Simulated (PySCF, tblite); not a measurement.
**C4H10BBrN2: geometry, infrared bands and NMR shifts**

What infrared bands and NMR shifts should C4H10BBrN2 (`C[C@@H]1NB(Br)N[C@H]1C`) show?

Programs: tblite 0.8.0 and PySCF 2.14.0, with density-fitted response routines of our own. Each step states its level of theory. These are calculated values for one molecule in the gas phase, unless marked as measured. Atoms are numbered from 0 throughout.

## (1) The molecule as given

18 atoms, charge 0, multiplicity 1; geometry from: force field or distance geometry start.

Bonds of the start (Å): C0–C1 1.52, C1–N2 1.48, N2–B3 1.50, B3–Br4 2.01, B3–N5 1.50, N5–C6 1.46, C6–C7 1.53, C6–C1 1.56, C0–H8 1.11, C0–H9 1.11, C0–H10 1.11, C1–H11 1.11, N2–H12 1.04, N5–H13 1.05, C6–H14 1.13, C7–H15 1.12, C7–H16 1.11, C7–H17 1.12.

## (2) Optimising the geometry with GFN2-xTB

The job: settings as JSON, then the geometry in Å.

```
{"job": {"kind": "relax", "xc": "GFN2-xTB", "basis": "xTB"}, "charge": 0, "multiplicity": 1}
C     -1.968200    -0.068900     0.506200
C     -0.649200    -0.402100    -0.172800
N     -0.198200    -1.742600     0.261300
B      1.277400    -1.528600     0.410200
Br     2.535100    -3.048900     0.790700
N      1.738900    -0.108900     0.281400
C      0.472300     0.615500     0.206100
C      0.585500     1.747700    -0.811000
H     -2.746600    -0.802100     0.198200
H     -2.314300     0.947700     0.207700
H     -1.879900    -0.101700     1.611600
H     -0.808100    -0.404800    -1.266900
H     -0.350000    -2.406300    -0.524900
H      2.230700     0.145200     1.174200
H      0.243600     1.078500     1.205800
H     -0.388400     2.289000    -0.875400
H      1.367600     2.464300    -0.498300
H      0.843200     1.333000    -1.815600
```

Command:

```bash
> OMP_NUM_THREADS=1 python probes_run.py task.json out
```

This one command runs all jobs of the session in turn.

What it wrote:

```text
step      E/eV     max force
  0    -677.35635    3.637
  1    -677.81586    2.497
  2    -678.20301    1.354
  3    -678.28021    0.876
  4    -678.35212    0.785
  5    -678.41937    0.757
  6    -678.49440    0.648
  7    -678.53027    0.350
  8    -678.54564    0.243
  9    -678.55585    0.316
 10    -678.57365    0.324
 11    -678.58883    0.260
 12    -678.59732    0.187
 13    -678.60195    0.187
 14    -678.60742    0.207
 15    -678.61637    0.274
 16    -678.62837    0.257
 17    -678.63476    0.148
 18    -678.63835    0.131
 19    -678.64125    0.122
 20    -678.64488    0.126
 21    -678.64789    0.124
 22    -678.64981    0.099
 23    -678.65124    0.082
 24    -678.65285    0.093
 25    -678.65446    0.103
 26    -678.65544    0.066
 27    -678.65585    0.039
 28    -678.65606    0.031
 29    -678.65623    0.028
 30    -678.65634    0.023
 31    -678.65641    0.025
 32    -678.65649    0.021
 33    -678.65658    0.017
 34    -678.65666    0.023
 35    -678.65676    0.031
 36    -678.65690    0.037
 37    -678.65717    0.048
 38    -678.65765    0.071
 39    -678.65832    0.079
 40    -678.65903    0.071
 41    -678.65971    0.073
 42    -678.66038    0.066
 43    -678.66128    0.072
 44    -678.66239    0.083
 45    -678.66318    0.054
 46    -678.66348    0.030
 47    -678.66359    0.027
 48    -678.66366    0.016
 49    -678.66371    0.019
 50    -678.66376    0.014
 51    -678.66380    0.018
 52    -678.66385    0.018
 53    -678.66391    0.020
 54    -678.66397    0.020
 55    -678.66405    0.020
 56    -678.66416    0.029
 57    -678.66433    0.042
 58    -678.66457    0.049
 59    -678.66486    0.046
 60    -678.66518    0.036
 61    -678.66546    0.032
 62    -678.66567    0.022
 63    -678.66579    0.023
 64    -678.66587    0.019
 65    -678.66593    0.017
 66    -678.66598    0.016
 67    -678.66602    0.016
 68    -678.66605    0.017
 69    -678.66610    0.017
 70    -678.66617    0.020
 71    -678.66625    0.016
 72    -678.66631    0.012
 73    -678.66633    0.011
 74    -678.66633    0.009
```

Relaxation path: (not every step is listed)

```csv
step,energy from step 0 (eV),largest force (eV/Å)
0,0.0000,3.6371
1,-0.4595,2.4967
2,-0.8467,1.3545
3,-0.9239,0.8759
4,-0.9958,0.7846
5,-1.0630,0.7569
6,-1.1381,0.6477
7,-1.1739,0.3504
8,-1.1893,0.2434
14,-1.2511,0.2068
20,-1.2885,0.1264
26,-1.2991,0.0658
32,-1.3001,0.0207
38,-1.3013,0.0711
44,-1.3060,0.0835
50,-1.3074,0.0145
56,-1.3078,0.0293
62,-1.3093,0.0217
68,-1.3097,0.0170
69,-1.3098,0.0170
70,-1.3098,0.0199
71,-1.3099,0.0159
72,-1.3100,0.0118
73,-1.3100,0.0110
74,-1.3100,0.0091
```

Distances of close pairs at the start and the end, largest changes first:

| bond | before (Å) | after (Å) | change (Å) |
| --- | --- | --- | --- |
| B3–Br4 | 2.009 | 1.884 | -0.125 |
| B3–N5 | 1.498 | 1.399 | -0.100 |
| N2–B3 | 1.498 | 1.399 | -0.100 |
| N5–H13 | 1.050 | 1.004 | -0.046 |
| N2–H12 | 1.040 | 1.005 | -0.035 |
| C7–H17 | 1.117 | 1.088 | -0.029 |
| C7–H15 | 1.116 | 1.087 | -0.029 |
| C0–H9 | 1.115 | 1.087 | -0.028 |

The final coordinates are the input of the step that follows.

## (3) Infrared spectrum with GFN2-xTB

The job: settings as JSON, then the geometry in Å.

```
{"job": {"kind": "ir", "xc": "GFN2-xTB", "basis": "xTB"}, "charge": 0, "multiplicity": 1}
C     -1.981123    -0.241966     0.608747
C     -0.710977    -0.301044    -0.238472
N     -0.055665    -1.593155    -0.131501
B      1.230556    -1.478424     0.405740
Br     2.417820    -2.899978     0.753267
N      1.483642    -0.123582     0.642851
C      0.367120     0.712076     0.236806
C      0.769433     1.696639    -0.860043
H     -2.702504    -0.978180     0.260476
H     -2.431838     0.744710     0.539121
H     -1.745176    -0.452132     1.649650
H     -0.975054    -0.103275    -1.287721
H     -0.580483    -2.405023    -0.404484
H      2.304106     0.334265     0.998091
H     -0.006957     1.279774     1.101409
H     -0.091098     2.284381    -1.169338
H      1.539550     2.373347    -0.495712
H      1.159891     1.157885    -1.720517
```

What it wrote:

```text
mode    cm-1     km/mol
  1      52.6      0.14
  2      93.7      1.62
  3     174.3      5.85
  4     223.8      0.01
  5     226.3      0.39
  6     271.7      0.14
  7     310.1      5.06
  8     319.5      0.46
  9     386.7     33.88
 10     425.1      0.05
 11     472.1    103.16
 12     507.3     81.19
 13     539.2      0.68
 14     647.6      2.05
 15     778.2     20.34
 16     839.3      4.04
 17     947.6      4.42
 18     966.3      0.32
 19    1002.3      5.58
 20    1068.8      7.25
 21    1072.3      1.02
 22    1114.7     11.75
 23    1119.5     18.35
 24    1129.9      2.79
 25    1182.6     15.96
 26    1223.2     22.38
 27    1255.8    215.21
 28    1263.3     16.55
 29    1308.0     20.52
 30    1332.1      3.57
 31    1392.2    202.56
 32    1400.7     54.28
 33    1405.3     31.21
 34    1407.3    218.20
 35    1490.5      5.97
 36    1491.4      0.11
 37    1495.9      2.25
 38    1496.7      4.01
 39    2861.3     40.66
 40    2862.6     84.33
 41    3029.3      0.74
 42    3030.3     59.66
 43    3035.8     15.78
 44    3036.9     31.63
 45    3038.8      7.29
 46    3040.3     54.11
 47    3514.2      6.99
 48    3516.1     12.87
```

Which atoms move in the most intense modes:

```csv
cm⁻¹,km/mol,atoms
472,103.2,"B3 34 %, N5 21 %, N2 21 %"
507,81.2,"H12 47 %, H13 46 %"
1256,215.2,"H11 26 %, H14 25 %, B3 12 %, C1 11 %"
1392,202.6,"N2 13 %, B3 13 %, N5 13 %"
1401,54.3,"H15 13 %, H17 13 %, H9 13 %, H10 12 %"
1407,218.2,"B3 35 %, N5 18 %, N2 16 %"
2863,84.3,"H11 49 %, H14 44 %"
3030,59.7,"H8 51 %, H16 34 %"
```

## (4) Nuclear shieldings: PBE0/pcSseg-1

Settings changed since step 3:

```diff
@@ -1,2 +1,2 @@
-{"job": {"kind": "ir", "xc": "GFN2-xTB", "basis": "xTB"}, "charge": 0, "multiplicity": 1}
+{"job": {"kind": "nmr", "xc": "PBE0", "basis": "pcSseg-1"}, "charge": 0, "multiplicity": 1}
 C     -1.981123    -0.241966     0.608747
```

Method: GIAO PBE0/pcSseg-1 NMR shielding, non-relativistic, gas phase.

What it wrote:

```text
coarse grid: 68192 points
cycle   1  E = -2866.0574204744  dE = -8.974e-02  |g| = 8.391e-01  |ddm| = 3.850e+00
cycle   2  E = -2866.0443776602  dE =  1.304e-02  |g| = 6.703e-01  |ddm| = 8.693e-01
cycle   3  E = -2866.1169092159  dE = -7.253e-02  |g| = 1.878e-01  |ddm| = 6.043e-01
cycle   4  E = -2866.1242433640  dE = -7.334e-03  |g| = 4.106e-02  |ddm| = 1.735e-01
cycle   5  E = -2866.1245919660  dE = -3.486e-04  |g| = 9.301e-03  |ddm| = 3.742e-02
cycle   6  E = -2866.1246117473  dE = -1.978e-05  |g| = 9.495e-04  |ddm| = 7.624e-03
cycle   7  E = -2866.1246119004  dE = -1.531e-07  |g| = 3.734e-04  |ddm| = 1.165e-03
final grid: 144824 points
cycle   8  E = -2866.1246144643  dE = -1.305e-07  |g| = 4.426e-04  |ddm| = 2.484e-03
cycle   9  E = -2866.1246144448  dE =  1.951e-08  |g| = 5.372e-04  |ddm| = 9.037e-04
cycle  10  E = -2866.1246145078  dE = -6.292e-08  |g| = 2.886e-05  |ddm| = 4.795e-04
cycle  11  E = -2866.1246145079  dE = -1.464e-10  |g| = 1.445e-05  |ddm| = 3.814e-05
converged SCF energy = -2866.1246145079

GIAO shielding tensors (ppm)
atom      isotropic    diamagn.    paramagn.     s11        s22        s33       span
  0 C      158.894     247.364     -88.470    142.400    150.393    183.889     41.490
  1 C      123.761     244.365    -120.605    106.103    121.551    143.628     37.526
  2 N      166.850     321.906    -155.057    119.865    157.408    223.276    103.411
  3 B       75.547     196.530    -120.983     63.641     74.605     88.394     24.752
  4 Br    2698.317    3124.048    -425.731   2398.160   2796.112   2900.677    502.517
  5 N      166.688     322.019    -155.330    119.572    157.061    223.431    103.859
  6 C      123.771     244.580    -120.809    106.252    121.487    143.575     37.323
  7 C      158.944     247.419     -88.475    142.480    150.429    183.925     41.445
  8 H       30.491      29.585       0.906     26.202     28.186     37.085     10.883
  9 H       30.716      30.135       0.581     26.248     28.517     37.383     11.135
 10 H       30.501      30.207       0.294     26.977     29.465     35.060      8.083
 11 H       28.341      32.224      -3.882     26.041     26.276     32.708      6.667
 12 H       29.250      32.681      -3.431     22.152     29.111     36.488     14.336
 13 H       29.254      32.674      -3.420     22.154     29.139     36.470     14.317
 14 H       28.344      32.203      -3.859     26.036     26.294     32.702      6.667
 15 H       30.714      30.184       0.530     26.245     28.514     37.382     11.137
 16 H       30.492      29.624       0.867     26.202     28.192     37.081     10.879
 17 H       30.504      30.294       0.210     26.982     29.460     35.071      8.089
```

Wall time 73 s (1 thread of Arm Neoverse N1, shared host); peak memory 0.95 GiB.

The references, computed at this level on geometries of the same kind, shield at (ppm): 1H TMS 31.72, 13C TMS 186.9, 15N NH3 267.7, 11B BF3·OEt2 100.1, 79Br HBr 2622. Their shielding less the atom's gives the shift. The references are single molecules in the gas phase, so shifts against H2O, NH3, PH3, H3PO4 or CFCl3 are not on the usual liquid scales and can be off by tens of ppm. Atoms listed in one row are averaged.

```
                     atoms                                                  environment  σ (ppm)  δ (ppm)  δ scaled to CDCl3
                    C1, C6                                           sp3 CH bonded to N    123.8     63.2               59.7
                    C0, C7                                                methyl carbon    158.9     28.0               25.4
                  H11, H14                            hydrogen on an sp3 CH bonded to N    28.34     3.37               3.29
                  H12, H13  hydrogen on a nitrogen bonded to C, B, in a 5-membered ring    29.25     2.46                  –
H8, H9, H10, H15, H16, H17                                  hydrogen on a methyl carbon    30.57     1.15               1.19
                    N2, N5             nitrogen bonded to C, B, H, in a 5-membered ring    166.8    101.0                  –
                        B3                boron bonded to Br, 2 N, in a 5-membered ring     75.5     24.5                  –
                       Br4                                          bromine bonded to B     2698      -76                  –
```

The scaled column applies a straight-line fit of computed shieldings to shifts measured in CDCl3, with any fitted terms for Cl, Br or S neighbours (root-mean-square error 0.16 ppm for H, 1.9 ppm for C).

The run also stored atomic charges by several schemes (e):

```csv
atoms,Mulliken,IAO,Hirshfeld,ESP fit
"C0, C7",-0.21,-0.43,-0.12,-0.58
"C1, C6",-0.07,0.01,0.03,0.46
"N2, N5",-0.50,-0.44,-0.20,-0.61
B3,0.58,0.16,0.13,0.18
Br4,-0.31,-0.07,-0.11,-0.13
```

Mayer bond orders: C0–C1 1.03, C1–N2 0.94, N2–B3 1.17, B3–Br4 1.00, B3–N5 1.17, N5–C6 0.94, C6–C7 1.03, C6–C1 0.97.

Ring of atoms C1, N2, B3, N5, C6: NICS(0) -5.6, NICS(1) -1.8, NICS(1)zz -0.4 ppm (means of both faces).

## (5) Outcome

```
                                                               quantity                  value
                              strongest single infrared mode (GFN2-xTB)  1407 cm⁻¹, 218 km/mol
                                           zero-point energy (GFN2-xTB)          92.6 kcal/mol
13C shifts against TMS (PBE0/pcSseg-1, means over atoms taken as alike)         63.2, 28.0 ppm
 1H shifts against TMS (PBE0/pcSseg-1, means over atoms taken as alike)   3.37, 2.46, 1.15 ppm
15N shifts against NH3 (PBE0/pcSseg-1, means over atoms taken as alike)              101.0 ppm
                            11B shifts against BF3·OEt2 (PBE0/pcSseg-1)               24.5 ppm
                                79Br shifts against HBr (PBE0/pcSseg-1)                -76 ppm
```

Relaxing lowered the energy by 1.310 eV in 74 steps; the close pair that moved most is B3–Br4, from 2.009 to 1.884 Å. All 48 modes are real, so the xTB geometry is a minimum. Unscaled tight-binding wavenumbers are off by several per cent, some by more. Its intensities can rank the bands wrongly. C1, C6 (mean) (sp3 CH bonded to N) lies farthest downfield among carbon, at 63.2 ppm; deshielded by the electronegative neighbour. H11, H14 (mean) (hydrogen on an sp3 CH bonded to N) lies farthest downfield among hydrogen, at 3.37 ppm; its carbon carries N, which withdraws density. At PBE0/pcSseg-1: The widest tensor belongs to Br4: span 503 ppm, with a paramagnetic part of -426 ppm. Spin-orbit coupling is left out, which matters for shieldings and couplings at and beside the heavy atoms.
